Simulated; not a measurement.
# SiO2 (alpha-quartz): relaxing cell and atoms and elastic constants

The task, for SiO2 (alpha-quartz): 2 runs in a chain (relaxing cell and atoms and elastic constants).

Method: DFT r2SCAN, scalar-relativistic, plane waves, PAW.

### Step 1. The starting structure

Symmetry: P3_221, No. 154, trigonal system. The conventional cell has a = 4.913 Å, b = 4.913 Å, c = 5.405 Å, α = 90.00°, β = 90.00°, γ = 120.00°. Si (site symmetry 2) has 4 O at 1.60 to 1.61 Å as nearest neighbours. Around O (site symmetry 1) lie 2 Si at 1.60 to 1.61 Å.

Structure file:

```
Si O
1.0
     4.91300    0.00000    0.00000
    -2.45650    4.25478    0.00000
     0.00000    0.00000    5.40500
Si O
3 6
Direct
  0.46970 0.00000 0.66667
  0.00000 0.46970 0.33333
  0.53030 0.53030 0.00000
  0.41350 0.26690 0.78580
  0.73310 0.14660 0.45247
  0.85340 0.58650 0.11913
  0.26690 0.41350 0.21420
  0.14660 0.73310 0.54753
  0.58650 0.85340 0.88087
```

### Step 2. Relaxing cell and atoms: SiO2 (alpha-quartz), no spin

input.yaml reads:

```yaml
crystal:
  lattice:
    - [4.913, 0.0, 0.0]
    - [-2.4565, 4.2547828088, 0.0]
    - [0.0, 0.0, 5.405]
  atoms:
    - { symbol: Si, position: [0.4697, 0.0, 0.6666666667] }
    - { symbol: Si, position: [0.0, 0.4697, 0.3333333333] }
    - { symbol: Si, position: [0.5303, 0.5303, 0.0] }
    - { symbol: O, position: [0.4135, 0.2669, 0.7858] }
    - { symbol: O, position: [0.7331, 0.1466, 0.4524666667] }
    - { symbol: O, position: [0.8534, 0.5865, 0.1191333333] }
    - { symbol: O, position: [0.2669, 0.4135, 0.2142] }
    - { symbol: O, position: [0.1466, 0.7331, 0.5475333333] }
    - { symbol: O, position: [0.5865, 0.8534, 0.8808666667] }
scf:
  occupations: { method: fixed }
output:
  forces: true
  stress: true
  eigenvalues: true
  write_density: true
  write_potential: true
  elf: true
  volumetric_format: npy
hamiltonian:
  xc: r2scan
basis:
  ecutwfc: 600
kpoints:
  mp_grid: { grid: [4, 4, 4] }
relax:
  f_tol: 0.001
  max_steps: 90
  cell: { stress_tol: 0.005, p_target: 0 }
```

Launch:

```bash
dft run input.yaml --threads 2 --pin off --max-ram 6144MiB --backend cpu --events-out ev --progress --plain --runs-dir out
```

What it wrote:

```text
Warning: RAYON_NUM_THREADS=2 ignored (pool sized by the plan → 2); use --threads N
Engine: dft, aarch64-unknown-linux-gnu
Pseudopotentials: kind: paw
Pseudopotential: Si, paw, valence charge 4, recommended cutoff 500 eV (meta_gga), Si.paw
Pseudopotential: O, paw, valence charge 6, recommended cutoff 500 eV (meta_gga), O.paw
Functional definition: r2SCAN
  parameter k0 = 0.174
  parameter k1 = 0.065
  parameter a1 = 4.9479
  exchange = r2scan_x(k0 = k0, k1 = k1, a1 = a1)
  correlation = r2scan_c
Crystal: 9 atoms, lattice volume = 112.985 Å³
Basis set: ecut = 600 eV, 3753 PW (Γ), exchange–correlation on 160×160×180 points (64 copies of the dense FFT grid, shifted against one another)
Bands: 33, of which v1, the nominal top of the filled ones, is band 24 counted from 1 (23 counted from 0)
Symmetry: 6 space group operations
Space group: P3221 (ITA 154), of the structure as read, at distance tolerance 4.8e-5 Å
k-points: 13 of 64 (time reversal used)
Non-local potential: Si, projectors of the file, l = 0: 2, l = 1: 2, l = 2: 2
Non-local potential: O, projectors of the file, l = 0: 2, l = 1: 2, l = 2: 1
PAW form: soft (Blöchl's): semilocal exchange-correlation on the pseudo side does not see the compensation charge
PAW frozen core: Si, regenerated for the run's functional (the file was generated under x = pbe(κ = 0.804, μ = 0.2195149727645171), c = pbe(β = 0.06672455060314922))
PAW frozen core: O, regenerated for the run's functional (the file was generated under x = pbe(κ = 0.804, μ = 0.2195149727645171), c = pbe(β = 0.06672455060314922))
PAW one-centre angular grid: Si, 302 points (default); XC on 160 Gauss nodes
PAW one-centre angular grid: O, 302 points (default); XC on 160 Gauss nodes
Initial density: superposition of atomic densities (neutral atoms: chi_scale 0, normalization atom), corrected by the library's trained network
Initial wavefunctions: pseudopotential atomic-orbital guess
Functional: x = r2scan, c = r2scan; τ floored in thin density (d = 2e-4 eV/Å³)
SCF iter   1: F=—  HF=-5340.047991 eV  |F-HF|=—  |Δ(HF+E_count)|=         —  Δρ=7.12e-3  dr2=5.35e-2  dr2_τ=8.00e-1  ethr=1.77e-3  ⟨swp⟩=4.9  Hψ=1970  notcnv=0  defer=82
preconditioner: auto → Resta (q_TF=auto, 2.366 Å⁻¹)  ε∞=2.8  [insulator: Δε(μ)=6.709 eV  Ē_g=18.293 eV  n_scr=22 (ndim 8)  ℏωp=24.2 eV  f_vac=0.112  ε∞_Penn≈2.8]
SCF iter   2: F=—  HF=-5340.304843 eV  |F-HF|=—  |Δ(HF+E_count)|=   2.57e-1  Δρ=4.85e-3  dr2=1.84e-2  dr2_τ=1.03e-3  ethr=1.11e-4  ⟨swp⟩=3.0  Hψ=913  notcnv=0  defer=91
SCF iter   3: F=—  HF=-5340.301349 eV  |F-HF|=—  |Δ(HF+E_count)|=   3.49e-3  Δρ=5.28e-4  dr2=7.83e-5  dr2_τ=1.37e-4  ethr=3.84e-5  ⟨swp⟩=2.0  Hψ=661  notcnv=0  defer=89
SCF iter   4: F=—  HF=-5340.301522 eV  |F-HF|=—  |Δ(HF+E_count)|=   1.73e-4  Δρ=1.80e-4  dr2=1.55e-5  dr2_τ=1.80e-6  ethr=1.63e-7  ⟨swp⟩=2.0  Hψ=738  notcnv=0  defer=90
SCF iter   5: F=—  HF=-5340.301531 eV  |F-HF|=—  |Δ(HF+E_count)|=   8.35e-6  Δρ=6.14e-5  dr2=4.41e-6  dr2_τ=1.91e-7  ethr=3.23e-8  ⟨swp⟩=2.0  Hψ=680  notcnv=0  defer=90
SCF iter   6: F=—  HF=-5340.301531 eV  |F-HF|=—  |Δ(HF+E_count)|=   2.67e-7  Δρ=1.29e-5  dr2=2.43e-7  dr2_τ=6.82e-9  ethr=9.19e-9  ⟨swp⟩=2.9  Hψ=791  notcnv=0  defer=90
SCF iter   7: F=-5340.301531 eV  HF=-5340.301531 eV  |F-HF|=2.16e-9  |Δ(HF+E_count)|=   8.01e-8  Δρ=2.20e-6  dr2=6.41e-9  dr2_τ=3.06e-10  ethr=2.08e-10  ⟨swp⟩=18.8  Hψ=3755  notcnv=0
SCF 1 converged in 7 iterations: F = -5340.301531 eV  dr2 = 6.41e-9
relax step   1: F+E_penalty+E_count = -5340.30153088 eV  Δ(F+E_penalty+E_count) = +0.000e0 eV  max|allowed force component| = 1.925e-1 eV/Å  Δτ_max = 0.0000 Å  P = +2.030 GPa  Ω = 112.985 Å³  (7 SCF iters, dr2 threshold 1.00e-7 eV, accepted)
Crystal: 9 atoms, lattice volume = 113.516 Å³
Initial density: handed on by an earlier stage of this run
Initial wavefunctions: those handed on with the density
iter 1 solved again at ethr=2.76e-6 eV; its pass at ethr=3.10e-3 eV (dr2=1.33e-3 eV) is discarded
SCF iter   1: F=—  HF=-5340.306772 eV  |F-HF|=—  |Δ(HF+E_count)|=         —  Δρ=1.07e-3  dr2=1.19e-3  dr2_τ=1.57e-3  ethr=2.76e-6  ⟨swp⟩=2.1  Hψ=1423  notcnv=0  defer=90
preconditioner: auto → Resta (q_TF=auto, 2.364 Å⁻¹)  ε∞=2.8  [insulator: Δε(μ)=6.634 eV  Ē_g=18.151 eV  n_scr=22 (ndim 8)  ℏωp=24.1 eV  f_vac=0.116  ε∞_Penn≈2.8]
SCF iter   2: F=—  HF=-5340.307018 eV  |F-HF|=—  |Δ(HF+E_count)|=   2.46e-4  Δρ=3.78e-4  dr2=1.55e-4  dr2_τ=1.95e-5  ethr=2.47e-6  ⟨swp⟩=2.8  Hψ=724  notcnv=0  defer=90
SCF iter   3: F=—  HF=-5340.307024 eV  |F-HF|=—  |Δ(HF+E_count)|=   6.35e-6  Δρ=1.36e-4  dr2=2.51e-5  dr2_τ=1.33e-6  ethr=3.23e-7  ⟨swp⟩=2.0  Hψ=681  notcnv=0  defer=80
SCF iter   4: F=-5340.307021 eV  HF=-5340.307021 eV  |F-HF|=3.42e-7  |Δ(HF+E_count)|=   3.69e-6  Δρ=2.60e-5  dr2=7.28e-7  dr2_τ=4.70e-8  ethr=1.87e-9  ⟨swp⟩=15.4  Hψ=4293  notcnv=0
SCF 2 converged in 4 iterations: F = -5340.307021 eV  dr2 = 7.28e-7
relax step   2: F+E_penalty+E_count = -5340.30702095 eV  Δ(F+E_penalty+E_count) = -5.490e-3 eV  max|allowed force component| = 1.127e-1 eV/Å  Δτ_max = 0.0013 Å  P = +1.050 GPa  Ω = 113.516 Å³  energy of the carried Pulay correction = -3.265e-4 eV  (4 SCF iters, dr2 threshold 9.00e-7 eV, accepted)
Crystal: 9 atoms, lattice volume = 114.070 Å³
Basis set: ecut = 600 eV, 3801 PW (Γ), exchange–correlation on 160×160×180 points (64 copies of the dense FFT grid, shifted against one another)
iter 1 solved again at ethr=3.18e-6 eV; its pass at ethr=3.10e-3 eV (dr2=1.52e-3 eV) is discarded
SCF iter   1: F=—  HF=-5340.308794 eV  |F-HF|=—  |Δ(HF+E_count)|=         —  Δρ=1.14e-3  dr2=1.38e-3  dr2_τ=1.90e-3  ethr=3.18e-6  ⟨swp⟩=2.0  Hψ=1405  notcnv=0  defer=90
preconditioner: auto → Resta (q_TF=auto, 2.362 Å⁻¹)  ε∞=2.8  [insulator: Δε(μ)=6.598 eV  Ē_g=18.100 eV  n_scr=22 (ndim 8)  ℏωp=24.1 eV  f_vac=0.118  ε∞_Penn≈2.8]
SCF iter   2: F=—  HF=-5340.309018 eV  |F-HF|=—  |Δ(HF+E_count)|=   2.24e-4  Δρ=4.10e-4  dr2=1.93e-4  dr2_τ=2.18e-5  ethr=2.88e-6  ⟨swp⟩=3.0  Hψ=731  notcnv=0  defer=90
SCF iter   3: F=—  HF=-5340.309014 eV  |F-HF|=—  |Δ(HF+E_count)|=   3.64e-6  Δρ=1.42e-4  dr2=2.96e-5  dr2_τ=1.70e-6  ethr=4.02e-7  ⟨swp⟩=2.0  Hψ=678  notcnv=0  defer=81
SCF iter   4: F=—  HF=-5340.309010 eV  |F-HF|=—  |Δ(HF+E_count)|=   4.00e-6  Δρ=3.03e-5  dr2=1.01e-6  dr2_τ=6.17e-8  ethr=6.16e-8  ⟨swp⟩=2.6  Hψ=743  notcnv=0  defer=86
SCF iter   5: F=-5340.309011 eV  HF=-5340.309011 eV  |F-HF|=1.60e-8  |Δ(HF+E_count)|=   5.31e-7  Δρ=5.54e-6  dr2=2.78e-8  dr2_τ=2.05e-9  ethr=1.87e-9  ⟨swp⟩=16.6  Hψ=3908  notcnv=0
SCF 3 converged in 5 iterations: F = -5340.309011 eV  dr2 = 2.78e-8
relax step   3: F+E_penalty+E_count = -5340.30901084 eV  Δ(F+E_penalty+E_count) = -1.990e-3 eV  max|allowed force component| = 3.633e-2 eV/Å  Δτ_max = 0.0015 Å  P = +0.020 GPa  Ω = 114.070 Å³  energy of the carried Pulay correction = -6.647e-4 eV  (5 SCF iters, dr2 threshold 9.00e-7 eV, accepted)
[... 11 lines left out ...]
relax step   4: F+E_penalty+E_count = -5340.30930507 eV  Δ(F+E_penalty+E_count) = -2.942e-4 eV  max|allowed force component| = 3.157e-2 eV/Å  Δτ_max = 0.0040 Å  P = +0.018 GPa  Ω = 113.906 Å³  energy of the carried Pulay correction = -5.646e-4 eV  (7 SCF iters, dr2 threshold 8.25e-8 eV, accepted)
[... 11 lines left out ...]
relax step   5: F+E_penalty+E_count = -5340.30969216 eV  Δ(F+E_penalty+E_count) = -3.871e-4 eV  max|allowed force component| = 4.335e-3 eV/Å  Δτ_max = 0.0061 Å  P = +0.004 GPa  Ω = 113.637 Å³  energy of the carried Pulay correction = -4.005e-4 eV  (7 SCF iters, dr2 threshold 6.23e-8 eV, accepted)
[... 11 lines left out ...]
relax step   6: F+E_penalty+E_count = -5340.30973063 eV  Δ(F+E_penalty+E_count) = -3.847e-5 eV  max|allowed force component| = 2.815e-4 eV/Å  Δτ_max = 0.0012 Å  P = -0.001 GPa  Ω = 113.585 Å³  energy of the carried Pulay correction = -3.686e-4 eV  (7 SCF iters, dr2 threshold 1.34e-9 eV, accepted)
Initial wavefunctions: pseudopotential atomic-orbital guess (no wavefunctions were taken with the density)
iter 1 solved again at ethr=4.46e-8 eV; its pass at ethr=3.10e-3 eV (dr2=2.14e-5 eV) is discarded
SCF iter   1: F=—  HF=-5340.310049 eV  |F-HF|=—  |Δ(HF+E_count)|=         —  Δρ=3.25e-5  dr2=3.72e-8  dr2_τ=1.93e-7  ethr=4.46e-8  ⟨swp⟩=3.3  Hψ=3122  notcnv=0  defer=90
preconditioner: auto → Resta (q_TF=auto, 2.363 Å⁻¹)  ε∞=2.8  [insulator: Δε(μ)=6.623 eV  Ē_g=18.125 eV  n_scr=22 (ndim 8)  ℏωp=24.1 eV  f_vac=0.112  ε∞_Penn≈2.8]
SCF iter   2: F=—  HF=-5340.310091 eV  |F-HF|=—  |Δ(HF+E_count)|=   4.20e-5  Δρ=1.65e-5  dr2=9.75e-9  dr2_τ=1.60e-7  ethr=7.75e-11  ⟨swp⟩=2.4  Hψ=739  notcnv=0  defer=84
SCF iter   3: F=—  HF=-5340.310090 eV  |F-HF|=—  |Δ(HF+E_count)|=   5.33e-7  Δρ=3.32e-7  dr2=4.23e-11  dr2_τ=4.08e-11  ethr=2.03e-11  ⟨swp⟩=2.0  Hψ=709  notcnv=0  defer=84
SCF iter   4: F=—  HF=-5340.310090 eV  |F-HF|=—  |Δ(HF+E_count)|=  1.26e-10  Δρ=1.16e-7  dr2=4.97e-12  dr2_τ=3.32e-12  ethr=8.81e-14 (applied; sched 1.00e-12)  ⟨swp⟩=2.0  Hψ=692  notcnv=0  defer=84
SCF iter   5: F=—  HF=-5340.310090 eV  |F-HF|=—  |Δ(HF+E_count)|=  3.64e-12  Δρ=4.41e-8  dr2=9.87e-13  dr2_τ=5.63e-13  ethr=1.00e-12  ⟨swp⟩=14.9  Hψ=2788  notcnv=0
SCF iter   6: F=-5340.310090 eV  HF=-5340.310090 eV  |F-HF|=4.55e-12  |Δ(HF+E_count)|=  3.64e-12  Δρ=7.39e-9  dr2=5.07e-14  dr2_τ=1.17e-14  ethr=1.00e-12  ⟨swp⟩=5.0  Hψ=1561  notcnv=0
SCF 7 converged in 6 iterations: F = -5340.310090 eV  dr2 = 5.07e-14
relax step   7: F+E_penalty+E_count = -5340.31009023 eV  Δ(F+E_penalty+E_count) = -3.596e-4 eV  max|allowed force component| = 2.583e-4 eV/Å  Δτ_max = 0.0000 Å  P = -0.001 GPa  Ω = 113.585 Å³  stress off target by 3.00e-3 GPa  SCF on the basis re-selected at this cell (its energy is not comparable with the rows above)  (6 SCF iters)
basis re-selected at this cell: Δ(F+E_penalty+E_count) = -3.596e-4 eV, ΔP = +0.000 GPa vs the last step (what re-selecting the basis moved, of the pressure what is left beyond the Pulay correction that the steps carried, after the strain that the cell walked since its last selection, with what the two solves' SCF thresholds leave and, on support functions, any second-order correction that the steps lacked; it is no measure of the basis error at this ecutwfc). This SCF's stress stands 3.00e-3 GPa from its target on what of the cell is left free (relax.cell.stress_tol is 5.00e-3 GPa) and its largest allowed force component is 2.58e-4 eV/Å (relax.f_tol is 1.00e-3 eV/Å): within both
SCF converged after 6 iterations
Free energy (F): -5340.310090 eV
Harris-Foulkes:  -5340.310090 eV  (|F-HF|=4.55e-12)
Internal energy: -5340.310090 eV  (E = F + TS)
E sigma→0 (E₀):  -5340.310090 eV
Fermi energy:    2.015695 eV
--- Per-component energies (eV) ---
  E_band       = -241.945109
  E_kinetic    = 1215.989366
  E_local      = -2954.502602  (includes V_loc(G=0)·N_el)
  E_nonlocal   = 353.470615
  E_hartree    = 1063.245675
  E_xc         = -600.590031
  E_vxc        = -794.904649  (∫ρ·V_xc dr)
  E_paw        = -2525.474113  (= ΣΔE_a)
  E_vpaw       = -238.408090  (= ΣTr[D̂ρ^β])
  E_aug_tail   = 0.003831  (compensation charges beyond the density's cutoff)
  E_vtau       = 49.915070  (kinetic-family band-sum trace: ∫τ·v_τ [+ j·A + Jᵃ·Aᵃ] dr)
  E_ewald      = -1892.031887
  E_core_change = -0.420944  (= ΣΔE_core)
  E_smearing   = -0.000000  (= −TS)
  E_closure    = -0.000000  (closes the sum)
  Σ components = -5340.310090   (vs F -5340.310090, Δ=0.00e0)
--- Forces (eV/Å), atoms counted from 1 ---
  atom   1  Si     0.00021531    -0.00000000    -0.00000000
  atom   2  Si    -0.00010766     0.00018647    -0.00000000
  atom   3  Si    -0.00010766    -0.00018647     0.00000000
  atom   4  O     -0.00025825    -0.00006820    -0.00002585
  atom   5  O      0.00018819    -0.00018955    -0.00002585
  atom   6  O      0.00007006     0.00025775    -0.00002585
  atom   7  O      0.00007006    -0.00025775     0.00002585
  atom   8  O     -0.00025825     0.00006820     0.00002585
  atom   9  O      0.00018819     0.00018955     0.00002585
  max |Σ_I F_I| component: 2.58e-17 eV/Å
--- Stress (GPa, compression-positive) ---
        0.000397      -0.000000       0.000000
       -0.000000       0.000397      -0.000000
        0.000000      -0.000000      -0.002997
  P = ⅓ Tr σ = -0.0007 GPa (-0.007 kbar)
--- Band table (eV; the first three rows and the last of 13) ---
  k-point 0: bands = ["-18.3255", "-16.8220", "-16.8220", "-16.1984", "-16.1737", "-16.1737", "-6.2426", "-6.2426", "-3.4254", "-3.3895", "-3.2194", "-3.2194", "-0.9269", "-0.9269", "-0.6936", "-0.4259", "0.5544", "0.5544", "0.5815", "1.0205", "1.0205", "1.3271", "1.7362", "1.7362", "8.6391", "12.1266", "12.1266", "12.6520", "12.6520", "13.9747", "14.6213", "15.2446", "15.6338"]
  k-point 1: bands = ["-18.2044", "-17.3646", "-16.3864", "-16.1979", "-16.1880", "-16.1575", "-7.0268", "-5.2110", "-3.6548", "-3.5069", "-3.4589", "-2.8383", "-0.9964", "-0.6977", "-0.6105", "-0.2360", "0.2773", "0.4341", "0.5386", "0.5456", "0.9547", "1.4828", "1.8201", "1.9416", "9.2492", "11.9773", "12.0185", "12.0755", "13.1550", "13.7583", "14.2181", "15.1306", "15.1984"]
  k-point 2: bands = ["-17.8623", "-17.8623", "-16.2164", "-16.1954", "-16.1954", "-16.1501", "-7.3205", "-4.2547", "-4.2547", "-3.5877", "-3.5877", "-2.6323", "-0.7024", "-0.7024", "-0.6282", "0.0144", "0.0144", "0.2114", "0.2114", "0.5264", "0.8215", "1.8106", "1.8106", "1.9516", "10.6433", "10.6433", "11.7993", "12.6722", "12.6722", "13.5618", "14.5999", "14.5999", "14.7571"]
  k-point 12: bands = ["-17.7617", "-17.3714", "-16.8524", "-16.2776", "-16.2175", "-16.2172", "-6.2240", "-5.2182", "-4.5036", "-3.2033", "-3.1135", "-2.9195", "-1.2237", "-0.9989", "-0.5416", "-0.1671", "0.0738", "0.3007", "0.8819", "0.9808", "1.0856", "1.3204", "1.4863", "1.6580", "11.7314", "12.0703", "12.5010", "12.7869", "13.1947", "13.3200", "13.5172", "14.2180", "14.3236"]
--- Relaxed structure (6 steps of the walk, 6 accepted, 1 SCFs on fresh bases) ---
  F+E_penalty+E_count = -5340.31009023 eV   max|allowed force component| = 2.583e-4 eV/Å   (the final SCF, on the basis selected at the relaxed cell)
  cell:  # Å, volume = 113.5852 Å³
    - [4.920775680650562, -1.4346342600664194e-34, 2.344450775599974e-18]
    - [-2.460387840325281, 4.2615167457680485, -5.861126938999929e-19]
    - [2.5792298884810397e-18, 7.445595352082293e-19, 5.416564831688514]
  atoms:
    - { symbol: Si, position: [0.46901011110938795, -2.265063359847882e-20, 0.6666666666666667] }
    - { symbol: Si, position: [2.7551739084436376e-17, 0.469010111109388, 0.33333333333333337] }
    - { symbol: Si, position: [0.5309898888906122, 0.5309898888906122, 7.812402071363383e-20] }
    - { symbol: O, position: [0.41319370828760227, 0.2689605314278334, 0.7846348764927149] }
    - { symbol: O, position: [0.7310394685721666, 0.14423317685976916, 0.45130154315938165] }
    - { symbol: O, position: [0.8557668231402309, 0.5868062917123978, 0.11796820982604823] }
    - { symbol: O, position: [0.2689605314278333, 0.41319370828760243, 0.21536512350728512] }
    - { symbol: O, position: [0.1442331768597692, 0.731039468572167, 0.5486984568406184] }
    - { symbol: O, position: [0.5868062917123977, 0.8557668231402311, 0.882031790173952] }
```

Wall time 94 s (2 threads of Arm Neoverse N1, shared host); peak memory 0.62 GiB.

Step by step:

```csv
step,energy from step 1 (eV/cell),largest force component (eV/Å),pressure (GPa),volume (Å³)
1,0.0000,0.1925,2.03,112.98
2,-0.0055,0.1127,1.05,113.52
3,-0.0075,0.0363,0.02,114.07
4,-0.0078,0.0316,0.02,113.91
5,-0.0082,0.0043,0.00,113.64
6,-0.0082,0.0003,0.00,113.59
7,-0.0086,0.0003,0.00,113.59
```

Step 1 is the start. Step 7 repeats the geometry before it on a plane-wave basis chosen anew for that cell, so its energy need not be comparable with the rows above.

«Before» is this run's own start.

|  | before | after | change |
| --- | --- | --- | --- |
| a (Å) | 4.913 | 4.921 | +0.2 % |
| b (Å) | 4.913 | 4.921 | +0.2 % |
| c (Å) | 5.405 | 5.417 | +0.2 % |
| volume (Å³/atom) | 12.55 | 12.62 | +0.5 % |
| shortest distance (Å) | 1.604 | 1.612 | +0.5 % |
| space group (0.01 Å) | P3_221 | P3_221 | same |

The run keeps the 6 symmetry operations of the start, so it could not have lowered the symmetry.

Density in a lattice plane of the grid's cell (edges 4.92 and 5.42 Å, at 0.144 of the third edge), which holds O.

Values in e/Å³, 12 rows by 10 columns:
```
0.01 0.03 0.14 0.42 0.48 0.21 0.10 0.11 0.08 0.03
0.01 0.05 0.33 1.55 1.85 0.61 0.19 0.14 0.08 0.03
0.01 0.06 0.36 1.83 2.37 0.88 0.25 0.14 0.07 0.03
0.02 0.03 0.16 0.60 0.89 0.48 0.29 0.31 0.16 0.05
0.03 0.02 0.05 0.14 0.23 0.29 0.72 1.34 0.84 0.20
0.06 0.02 0.02 0.04 0.08 0.28 1.49 5.46 4.01 0.57
0.08 0.03 0.02 0.02 0.04 0.20 1.38 6.07 4.44 0.64
0.07 0.07 0.06 0.03 0.02 0.09 0.45 1.53 1.16 0.28
0.08 0.12 0.11 0.05 0.02 0.03 0.09 0.18 0.17 0.09
0.06 0.11 0.10 0.05 0.02 0.02 0.03 0.04 0.04 0.04
0.03 0.06 0.06 0.04 0.03 0.02 0.02 0.03 0.03 0.02
0.02 0.03 0.05 0.09 0.09 0.06 0.05 0.05 0.04 0.02
```
Columns run along the first of these edges and rows up along the second, over one cell in 10 and 12 even steps from the bottom left corner. Atoms in the plane (fractional): O at (0.73, 0.45).

ELF in the same plane.

Ten even steps from '0' (0.00) to '9' (0.84):
```
0000135665420011232100
0002578988641012333200
0014799999863112333200
0025899999985211221100
0025899999985211100000
0013689999973112211000
0001356788631246654310
0000123444213689988752
1000000111136999999974
2000000000258997679986
1000000000258996358985
0000000000157998789973
0011210000136899999851
0134432000014688987520
1356653100001245654200
2456653100000011111000
2355432000000000000000
1233210000000000000000
0000000000000000000000
0000001232100001110000
```
Columns run along the first of these edges and rows up along the second, over one cell in 22 and 20 even steps from the bottom left corner. Atoms in the plane (fractional): O at (0.73, 0.45).

Both are smooth fields of the valence electrons: close to the nuclei they are not physical.

Outside the cores ELF peaks at 0.86 beside O, off the lines to its neighbours, 0.6 Å from O; 0.86 on the O–Si line, 0.7 Å from O; 0.86 in the shell around O, 0.6 Å from O.

[end of part 1 of 2]
